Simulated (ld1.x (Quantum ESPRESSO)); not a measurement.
**A TM potential for Cs, from input to tests**

Do these settings give a usable potential? It is generated, then checked for transferability, scattering, ghosts and hardness.

The numbers are computed with ld1.x (Quantum ESPRESSO) 7.5 (LDA (PW92), scalar-relativistic, spin-unpolarised reference atom).

## (1) Starting point

Typed settings, in words:

| Item | Value |
| --- | --- |
| element | caesium (Cs, Z = 55) |
| type | norm-conserving Troullier–Martins (Kleinman–Bylander form) |
| frozen core | [Xe] |
| valence charge | 1 |
| reference configuration | 5d0 6s1 6p0 |
| partial waves | 6s (bound): rc 3.30 bohr; 5d (bound, empty): rc 4.20 bohr; 6p (bound, empty): rc 4.20 bohr |
| local potential | the p channel |
| core correction | Bessel-smoothed model core, default radius (core density twice the valence density) |

An earlier all-electron run gives the scale for the radii.

All-electron outer shells of the reference configuration (LDA (PW92), scalar-relativistic, ld1.x):

```csv
shell,level (eV),outermost node (bohr),outermost maximum (bohr)
5s,-26.90,0.82,1.54
5p,-13.61,0.89,1.76
6s,-2.22,2.10,4.68
6p,-0.78,2.61,6.55
5d,-0.48,1.06,3.46
```

## (2) Generating the potential

The input, Cs.in:

```
 &input
   title='Cs', zed=55., rel=1, dft='PW', iswitch=3,
   config='[Xe] 5d0 6s1 6p0',
   nld=3, rlderiv=4.55, eminld=-2.0, emaxld=5.0, deld=0.02
 /
 &inputp
   pseudotype=2, tm=.true., lloc=1,
   nlcc=.true., new_core_ps=.true.,
   file_pseudopw='Cs.UPF', file_wfcaegen='ae.wfc', file_wfcncgen='nc.wfc', file_beta='beta', file_chi='chi'
 /
3
6S  1  0   1.00   0.00  3.30  3.30  0.0
5D  3  2   0.00   0.00  4.20  4.20  0.0
6P  2  1   0.00   0.00  4.20  4.20  0.0
 &test
   configts(1)='5d0 6s1 6p0'
 /
```

Run with:

```bash
$ ld1.x < Cs.in > Cs.out
```

The output, Cs.out (without the banner and most projector matrices):

```text
     Program LD1 v.7.5
     --------------------------- All-electron run ----------------------------

     Cs
     scalar relativistic calculation

     atomic number is 55.00
     dft =PW   lsd =0 sic =0 latt =0  beta=0.20 tr2=1.0E-14
     Exchange-correlation= PW
                           (   1   4   0   0   0   0   0)
     mesh =1251 r(mesh) = 101.25750 a.u. xmin = -7.00 dx = 0.01250
     1 Ry =  13.60569312 eV, c = 137.03599908

     n l     nl                  e(Ry)          e(Ha)          e(eV)
     1 0     1S 1( 2.00)     -2628.4288     -1314.2144    -35761.5963
     2 0     2S 1( 2.00)      -412.3718      -206.1859     -5610.6040
     2 1     2P 1( 6.00)      -370.1137      -185.0568     -5035.6528
     3 0     3S 1( 2.00)       -85.6939       -42.8470     -1165.9251
     3 1     3P 1( 6.00)       -72.0937       -36.0469      -980.8851
     4 0     4S 1( 2.00)       -16.1493        -8.0746      -219.7221
     4 1     4P 1( 6.00)       -11.7955        -5.8978      -160.4862
     3 2     3D 1(10.00)       -52.0760       -26.0380      -708.5295
     5 0     5S 1( 2.00)        -1.9770        -0.9885       -26.8983
     5 1     5P 1( 6.00)        -1.0000        -0.5000       -13.6061
     4 2     4D 1(10.00)        -5.4577        -2.7289       -74.2562
     5 2     5D 1( 0.00)        -0.0351        -0.0176        -0.4779
     6 0     6S 1( 1.00)        -0.1635        -0.0818        -2.2251
     6 1     6P 1( 0.00)        -0.0573        -0.0287        -0.7799

     final scf error:  2.8E-15 reached in  30 iterations

     Etot =  -15561.666360 Ry,   -7780.833180 Ha, -211727.256974 eV

     Ekin =   16392.331452 Ry,    8196.165726 Ha,  223029.031308 eV
     Encl =  -37670.548368 Ry,  -18835.274184 Ha, -512533.920870 eV
     Eh   =    6088.259354 Ry,    3044.129677 Ha,   82834.988429 eV
     Exc  =    -371.708798 Ry,    -185.854399 Ha,   -5057.355842 eV

     normalization and overlap integrals

     s(1S/1S) =  1.000000  <r> =   0.0261  <r2> =    0.0009  r(max) =   0.0169
     s(2S/2S) =  1.000000  <r> =   0.1122  <r2> =    0.0149  r(max) =   0.0947
     s(2P/2P) =  1.000000  <r> =   0.0982  <r2> =    0.0118  r(max) =   0.0765
     s(3S/3S) =  1.000000  <r> =   0.2995  <r2> =    0.1025  r(max) =   0.2739
     s(3P/3P) =  1.000000  <r> =   0.2973  <r2> =    0.1025  r(max) =   0.2672
     s(4S/4S) =  1.000000  <r> =   0.6950  <r2> =    0.5455  r(max) =   0.6409
     s(4P/4P) =  1.000000  <r> =   0.7399  <r2> =    0.6233  r(max) =   0.6738
     s(3D/3D) =  1.000000  <r> =   0.2737  <r2> =    0.0885  r(max) =   0.2215
     s(5S/5S) =  1.000000  <r> =   1.7362  <r2> =    3.4027  r(max) =   1.5375
     s(5P/5P) =  1.000000  <r> =   2.0881  <r2> =    4.9897  r(max) =   1.7641
     s(4D/4D) =  1.000000  <r> =   0.8374  <r2> =    0.8170  r(max) =   0.7172
     s(5D/5D) =  1.000000  <r> =   5.7727  <r2> =   42.8719  r(max) =   3.4648
     s(6S/6S) =  1.000000  <r> =   5.5430  <r2> =   35.0270  r(max) =   4.6770
     s(6P/6P) =  1.000000  <r> =   7.8314  <r2> =   70.1650  r(max) =   6.5546

     ------------------------ End of All-electron run ------------------------

     --------------------- Generating NC pseudopotential ---------------------

      Generating local pot.: lloc=1, matching radius rcloc =   4.2000

      Computing core charge for nlcc:

       r > 3.78 : true rho core
      Core charge pseudized with two Bessel functions
      Integrated core pseudo-charge :   5.05

      Wfc   6S  rcut= 3.296  Using Troullier-Martins method

      Wfc   5D  rcut= 4.232  Using Troullier-Martins method

     ------------------- End of pseudopotential generation -------------------

     [... the all-electron block is printed once more ...]


     Computing logarithmic derivative in   4.53324
     Computing logarithmic derivative in   4.53324
     Computing the partial wave expansion
     R is outside the sphere for l=    0 j= 0.00
       no projector for channel:   1
     R is outside the sphere for l=    2 j= 0.00

     ---------------------- Testing the pseudopotential ----------------------

     Cs
     scalar relativistic calculation

     atomic number is 55.00   valence charge is  1.00
     dft =PW   lsd =0 sic =0 latt =0  beta=0.20 tr2=1.0E-14
     mesh =1251 r(mesh) = 101.25750 xmin = -7.00 dx = 0.01250

     n l     nl             e AE (Ry)        e PS (Ry)    De AE-PS (Ry)
     3 2     5D   1( 0.00)       -0.03513       -0.03513       -0.00000
     1 0     6S   1( 1.00)       -0.16354       -0.16354       -0.00000
     2 1     6P   1( 0.00)       -0.05732       -0.05734        0.00002

     eps = 5.2E-17  iter =  3

     Etot =  -15561.666360 Ry,   -7780.833180 Ha, -211727.256974 eV
     Etotps =    -3.271967 Ry,      -1.635984 Ha,     -44.517381 eV

     Ekin =       0.099787 Ry,       0.049894 Ha,       1.357672 eV
     Encl =      -0.260668 Ry,      -0.130334 Ha,      -3.546564 eV
     Ehrt =       0.162664 Ry,       0.081332 Ha,       2.213153 eV
     Ecxc =      -3.212122 Ry,      -1.606061 Ha,     -43.703141 eV
     (Ecc =      -2.975850 Ry,      -1.487925 Ha,     -40.488496 eV)
     Epseu=      -0.061629 Ry,      -0.030814 Ha,      -0.838501 eV

     ---------------------- End of pseudopotential test ----------------------
```

Run time: 1.3 s. Hardware: 1 thread of Neoverse-V2, shared host. (Generation and the later configuration tests together.)

All-electron and pseudo partial waves u(r) = r·R(r), from the program's wave files:

```
r (bohr)    6p AE   6p PS
   0.210  -0.0568  0.0034
   0.420   0.0473  0.0132
   0.630   0.0814  0.0277
   0.840   0.0144  0.0447
   1.050  -0.0674  0.0615
   1.260  -0.1248  0.0759
   1.470  -0.1507  0.0867
   1.680  -0.1503  0.0936
   1.890  -0.1308  0.0976
   2.100  -0.0989  0.1000
   2.310  -0.0600  0.1023
   2.520  -0.0177  0.1063
   2.730   0.0255  0.1132
   2.940   0.0678  0.1241
   3.150   0.1082  0.1399
   3.360   0.1462  0.1609
   3.570   0.1813  0.1863
   3.780   0.2134  0.2144
   3.990   0.2426  0.2427
   4.200   0.2688  0.2688
   4.410   0.2922  0.2922
   4.620   0.3129  0.3129
   4.830   0.3308  0.3308
   5.040   0.3463  0.3463
   5.250   0.3594  0.3594
   5.460   0.3702  0.3702
```

## (3) Testing the new file in other configurations

The input, Cs.test.in:

```
 &input
   title='Cs', zed=55., rel=1, dft='PW', iswitch=2,
   config='[Xe] 5d0 6s1 6p0'
 /
 &test
   file_pseudo='Cs.UPF', nconf=7,
   configts(1)='5d0 6s1 6p0',
   configts(2)='5d0 6s0.5 6p0',
   configts(3)='5d0 6s0 6p1',
   configts(4)='5d1 6s0 6p0',
   configts(5)='5d0.5 6s0.5 6p0',
   configts(6)='5d0 6s1 6p0', lsdts(6)=1,
   configts(7)='5d0 6s0.5 6p0', lsdts(7)=1
 /
```

Run with:

```bash
$ ld1.x < Cs.test.in > Cs.test.out
```

Cs.test.out, the pseudopotential blocks:

```text
     ---------------------- Testing the pseudopotential ----------------------

     Cs
     scalar relativistic calculation

     atomic number is 55.00   valence charge is  1.00
     dft =PW   lsd =0 sic =0 latt =0  beta=0.20 tr2=1.0E-14
     mesh =1251 r(mesh) = 101.25750 xmin = -7.00 dx = 0.01250

     n l     nl             e AE (Ry)        e PS (Ry)    De AE-PS (Ry)
     3 2     5D   1( 0.00)       -0.03513       -0.03513       -0.00000
     1 0     6S   1( 1.00)       -0.16354       -0.16354       -0.00000
     2 1     6P   1( 0.00)       -0.05732       -0.05734        0.00002

     eps = 8.7E-16  iter =  3

     Etot =  -15561.666360 Ry,   -7780.833180 Ha, -211727.256974 eV
     Etotps =    -3.271967 Ry,      -1.635984 Ha,     -44.517381 eV

     Ekin =       0.099787 Ry,       0.049894 Ha,       1.357673 eV
     Encl =      -0.260668 Ry,      -0.130334 Ha,      -3.546564 eV
     Ehrt =       0.162664 Ry,       0.081332 Ha,       2.213153 eV
     Ecxc =      -3.212122 Ry,      -1.606061 Ha,     -43.703142 eV
     (Ecc =      -2.975850 Ry,      -1.487925 Ha,     -40.488496 eV)
     Epseu=      -0.061629 Ry,      -0.030814 Ha,      -0.838501 eV

     ---------------------- End of pseudopotential test ----------------------

     ---------------------- Testing the pseudopotential ----------------------

     Cs
     [...]
     n l     nl             e AE (Ry)        e PS (Ry)    De AE-PS (Ry)
     3 2     5D   1( 0.00)       -0.17521       -0.17780        0.00259
     1 0     6S   1( 0.50)       -0.29451       -0.29629        0.00178
     2 1     6P   1( 0.00)       -0.16224       -0.16359        0.00134

     eps = 4.2E-16  iter =  8

     Etot =  -15561.552183 Ry,   -7780.776092 Ha, -211725.703526 eV
     Etotps =    -3.157415 Ry,      -1.578708 Ha,     -42.958823 eV
     dEtot_ae =       0.114176 Ry
     dEtot_ps =       0.114552 Ry,   Delta E=      -0.000376 Ry

     [...]
     ---------------------- End of pseudopotential test ----------------------

     ---------------------- Testing the pseudopotential ----------------------

     Cs
     [...]
     n l     nl             e AE (Ry)        e PS (Ry)    De AE-PS (Ry)
     3 2     5D   1( 0.00)       -0.08939       -0.09101        0.00162
     1 0     6S   1( 0.00)       -0.20886       -0.20971        0.00084
     2 1     6P   1( 1.00)       -0.09721       -0.09716       -0.00005

     eps = 8.5E-15  iter = 10

     Etot =  -15561.558049 Ry,   -7780.779025 Ha, -211725.783332 eV
     Etotps =    -3.163099 Ry,      -1.581549 Ha,     -43.036152 eV
     dEtot_ae =       0.108311 Ry
     dEtot_ps =       0.108868 Ry,   Delta E=      -0.000558 Ry

     [...]
     ---------------------- End of pseudopotential test ----------------------

     ---------------------- Testing the pseudopotential ----------------------

     Cs
     [...]
     n l     nl             e AE (Ry)        e PS (Ry)    De AE-PS (Ry)
     3 2     5D   1( 1.00)       -0.04562       -0.04565        0.00002
     1 0     6S   1( 0.00)       -0.17021       -0.17037        0.00016
     2 1     6P   1( 0.00)       -0.07063       -0.07108        0.00045

     eps = 2.8E-15  iter =  7

     Etot =  -15561.539845 Ry,   -7780.769922 Ha, -211725.535647 eV
     Etotps =    -3.145290 Ry,      -1.572645 Ha,     -42.793851 eV
     dEtot_ae =       0.126515 Ry
     dEtot_ps =       0.126677 Ry,   Delta E=      -0.000162 Ry

     [...]
     ---------------------- End of pseudopotential test ----------------------

     ---------------------- Testing the pseudopotential ----------------------

     Cs
     [...]
     n l     nl             e AE (Ry)        e PS (Ry)    De AE-PS (Ry)
     3 2     5D   1( 0.50)       -0.03943       -0.03934       -0.00010
     1 0     6S   1( 0.50)       -0.16607       -0.16606       -0.00001
     2 1     6P   1( 0.00)       -0.06384       -0.06407        0.00023

     eps = 8.9E-16  iter =  7

     Etot =  -15561.602631 Ry,   -7780.801316 Ha, -211726.389903 eV
     Etotps =    -3.208165 Ry,      -1.604082 Ha,     -43.649304 eV
     dEtot_ae =       0.063729 Ry
     dEtot_ps =       0.063802 Ry,   Delta E=      -0.000074 Ry

     [...]
     ---------------------- End of pseudopotential test ----------------------

     ---------------------- Testing the pseudopotential ----------------------

     Cs
     [...]
     n l     nl             e AE (Ry)        e PS (Ry)    De AE-PS (Ry)
     3 2     5D   1( 0.00)       -0.04353       -0.04357        0.00003
     1 0     6S   1( 1.00)       -0.17545       -0.17531       -0.00014
     2 1     6P   1( 0.00)       -0.06489       -0.06493        0.00004
     3 2     5D   2( 0.00)       -0.01718       -0.01724        0.00006
     1 0     6S   2( 0.00)       -0.14032       -0.14063        0.00031
     2 1     6P   2( 0.00)       -0.03981       -0.04000        0.00018

     eps = 7.3E-15  iter =  6

     Etot =  -15561.674644 Ry,   -7780.837322 Ha, -211727.369684 eV
     Etotps =    -3.280163 Ry,      -1.640082 Ha,     -44.628894 eV
     dEtot_ae =      -0.008284 Ry
     dEtot_ps =      -0.008196 Ry,   Delta E=      -0.000088 Ry

     [...]
     ---------------------- End of pseudopotential test ----------------------

     ---------------------- Testing the pseudopotential ----------------------

     Cs
     [...]
     n l     nl             e AE (Ry)        e PS (Ry)    De AE-PS (Ry)
     3 2     5D   1( 0.00)       -0.18213       -0.18483        0.00269
     1 0     6S   1( 0.50)       -0.30375       -0.30545        0.00170
     2 1     6P   1( 0.00)       -0.16913       -0.17043        0.00130
     3 2     5D   2( 0.00)       -0.16451       -0.16717        0.00266
     1 0     6S   2( 0.00)       -0.28031       -0.28242        0.00211
     2 1     6P   2( 0.00)       -0.15018       -0.15187        0.00169

     eps = 9.9E-15  iter =  6

     Etot =  -15561.555022 Ry,   -7780.777511 Ha, -211725.742152 eV
     Etotps =    -3.160217 Ry,      -1.580108 Ha,     -42.996942 eV
     dEtot_ae =       0.111337 Ry
     dEtot_ps =       0.111750 Ry,   Delta E=      -0.000413 Ry

     [...]
     ---------------------- End of pseudopotential test ----------------------
```

Excitation and ionisation energies from 5d0 6s1 6p0, with the error of the potential. Spin-polarised rows fill open shells by Hund's rule and count from the unpolarised reference.

```tsv
valence configuration	charge	ΔE all-electron (eV)	error AE − PS (meV)
5d0 6s0.5 6p0	+0.5	1.553	-5.1
5d0 6s0 6p1	0	1.474	-7.6
5d1 6s0 6p0	0	1.721	-2.2
5d0.5 6s0.5 6p0	0	0.867	-1.0
5d0 6s1 6p0 (spin-polarised)	0	-0.113	-1.2
5d0 6s0.5 6p0 (spin-polarised)	+0.5	1.515	-5.6
```

## (4) Logarithmic derivatives

Taken from the files of the generation run. The phase is arctan(r·u′/u) with u = r·R, unwrapped, with energies in Ry. A pole is an energy at which the radial function vanishes at the test radius. The pseudo phase is shifted by a multiple of π to meet the all-electron one at the reference energy. Levels narrower than the energy grid can be missing from the poles. The last column is the largest difference on the grid between −1 and +1 Ry.

| channel | radius (bohr) | reference (Ry) | poles AE | poles PS | window around the reference with phases within 0.05 rad (Ry) | largest difference near zero (rad) |
| --- | --- | --- | --- | --- | --- | --- |
| s | 4.53 | -0.16 | -1.96, 0.69, 3.82 | 0.83, 2.51 | -1.9 to 1.0 | 0.041 |
| p | 4.53 | -0.06 | -0.97, 1.27, 4.57 | 0.43, 2.16, 4.89 | -0.7 to 0.1 | 2.099 |
| d | 4.53 | -0.04 | 0.30, 2.44 | 0.35, 3.34 | below 0.5 | 0.200 |

Phases (rad) along the scan:

```
E (Ry)    p AE     p PS    s AE     s PS
 -2.00   1.401   -1.733   1.308   -1.724
 -1.52   1.365   -1.758  -1.771   -1.762
 -1.04   0.692   -1.798  -1.834   -1.824
 -0.56  -1.845   -1.875  -2.008   -1.998
 -0.08  -2.133   -2.133  -3.590   -3.585
  0.40  -4.027   -4.624  -4.603   -4.577
  0.88  -4.597   -6.697  -4.763   -4.722
  1.36  -4.731   -7.651  -4.889   -4.806
  1.84  -4.827   -7.798  -5.252   -4.973
  2.32  -5.007   -7.879  -7.343   -7.737
  2.80  -6.603   -7.971  -7.704   -7.937
  3.28  -7.634   -8.353  -7.797   -8.059
  3.76  -7.767  -10.729  -7.848   -8.379
  4.24  -7.825  -10.917  -7.890  -10.154
  4.72  -7.865  -10.979  -7.937  -10.736
```

## (5) Cutoff and ghost test in a Bessel basis

This step uses the generator's waves and projectors in a separate script. Basis: spherical Bessel functions vanishing at 20 bohr, q² up to the cutoff; potential fixed at the reference.

All-electron valence levels (Ry): 6s -0.1635, 5d -0.0351, 6p -0.0573. The lowest levels of each channel (Ry) by cutoff; the last column sums, over occupied levels, occupation times the distance from the level at 400 Ry. A positive value at high cutoff is not a bound level.

```
cutoff (Ry)     s #1     s #2     d #1     p #1    f #1  Σ f·Δε (mRy)
          6  -2.4411  -0.1617  -0.0320  -0.0567  0.0786           1.8
          8  -2.4675  -0.1629  -0.0347  -0.0568  0.0786           0.6
         10  -2.4749  -0.1630  -0.0348  -0.0568  0.0786           0.5
         12  -2.4932  -0.1633  -0.0348  -0.0568  0.0786           0.3
        400  -2.5130  -0.1635  -0.0349  -0.0568  0.0786           0.0
```

The sum stays within 10 mRy from 6 Ry or less and within 1 mRy from 8 Ry. The sum leaves out empty levels, which can need more. Ghost test: ghost state, bound below the all-electron valence or empty levels of the same l: s at -34.2 eV.

## (6) Results

```
                                                quantity                      value
               cutoffs for 10 and 1 mRy, occupied levels      6 Ry or less and 8 Ry
                                            bound ghosts             s at -34.19 eV
         largest test error (AE − PS), unpolarised tests  -7.6 meV, for 5d0 6s0 6p1
largest phase difference near zero energy, channels read                  2.099 rad
```

What this shows: It has a bound ghost (s), a state that the atom doesn't have, and that rules the file out. The worst unpolarised test, 5d0 6s0 6p1, is off by 7.6 meV on 1.5 eV; by total energies transferability rates as good. Atomic tests can pass in spite of a ghost, since they solve only for the levels asked. By its cutoff, 6 Ry or less for the looser tolerance, it is soft on the atom at that tolerance. Of the channels read, p scatters worst near zero energy, by up to 2.10 rad. All of this concerns the isolated atom, not yet a solid.
